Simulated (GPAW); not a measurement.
Write an ASE script for GPAW 26.7.0 that does the following.

* Task: relaxation of cell and atoms
* Functional: PBE
* Potentials or basis: GPAW PAW data sets (gpaw-data 1.2.1)
* Cutoff: 600 eV
* Basis: pw
* k mesh: 8 × 8 × 8
* Occupations: fermi-dirac, width 0.05 eV
* Spin: no spin polarisation
* Target pressure: 30 GPa
* Maxiter: 150
* Optimizer: BFGS
* Fmax: 0.02 eV/Å
* Max steps: 60
* Target pressure: 30 GPa
* Convergence: density=1e-05 forces=0.0001

WAu:

```xyz
2
Lattice="0.0000 2.9092 2.9092 2.9092 0.0000 2.9092 2.9092 2.9092 0.0000" Properties=species:S:1:pos:R:3 pbc="T T T"
W     0.0000    0.0000    0.0000
Au    4.3638    4.3638    4.3638
```

The cell was built by a generator and needn't be a form met in nature.

These files were run (other wordings do the same):

run.py

```python
from ase import Atoms
from ase.filters import FrechetCellFilter
from ase.io import write
from ase.optimize import BFGS
from ase.units import GPa
from gpaw import GPAW, PW

atoms = Atoms(['W', 'Au'],
              cell=[[0.0, 2.90921, 2.90921],
                    [2.90921, 0.0, 2.90921],
                    [2.90921, 2.90921, 0.0]],
              scaled_positions=[[0.0, 0.0, 0.0],
                                [0.75, 0.75, 0.75]],
              pbc=True)

calc = GPAW(mode=PW(600),
            xc='PBE',
            kpts={'size': (8, 8, 8), 'gamma': True},
            occupations={'name': 'fermi-dirac', 'width': 0.05},
            nbands=25,
            convergence={'density': 1e-05, 'forces': 0.0001},
            maxiter=150,
            txt='gpaw.txt')
atoms.calc = calc
opt = BFGS(FrechetCellFilter(atoms, scalar_pressure=30 * GPa), trajectory='relax.traj', logfile='-')
done = opt.run(fmax=0.02, steps=60)
calc.write('gs.gpw')
write('result.traj', atoms)
print('Converged:', done)
print('Cell:', atoms.cell.cellpar().round(4))
print('Volume:', round(atoms.get_volume(), 4))
print(atoms.get_scaled_positions().round(5))
```

Potentials or basis: GPAW PAW data sets (gpaw-data 1.2.1), pw.

Run with:

```sh
$ OMP_NUM_THREADS=1 python run.py
```

It gave:

```
Relaxed volume                                         : 21.09 Å³/atom
Relaxed cell                                           : a = 3.907 Å, b = 3.907 Å, c = 3.907 Å, α = 60.00°, β = 60.00°, γ = 60.00°
Space group after relaxing (to 0.05 Å)                 : F-43m (No. 216)
Energy change on relaxing (the enthalpy is what falls) : +293.4 meV/atom
Ionic steps                                            : 5
Pressure after relaxing                                : 30.0 GPa
Band gap on the k mesh                                 : none (metal or under the smearing width)
```

Caveat: with this Au data set, volumes or pressures lay over 1.5 % or 2 GPa off other programs in two to four cells of ten; the real-space grid changes only in steps as the cell moves.

Wall time 110 s on 1 thread of Arm Neoverse V2 (shared host), peak memory 0.23 GiB.
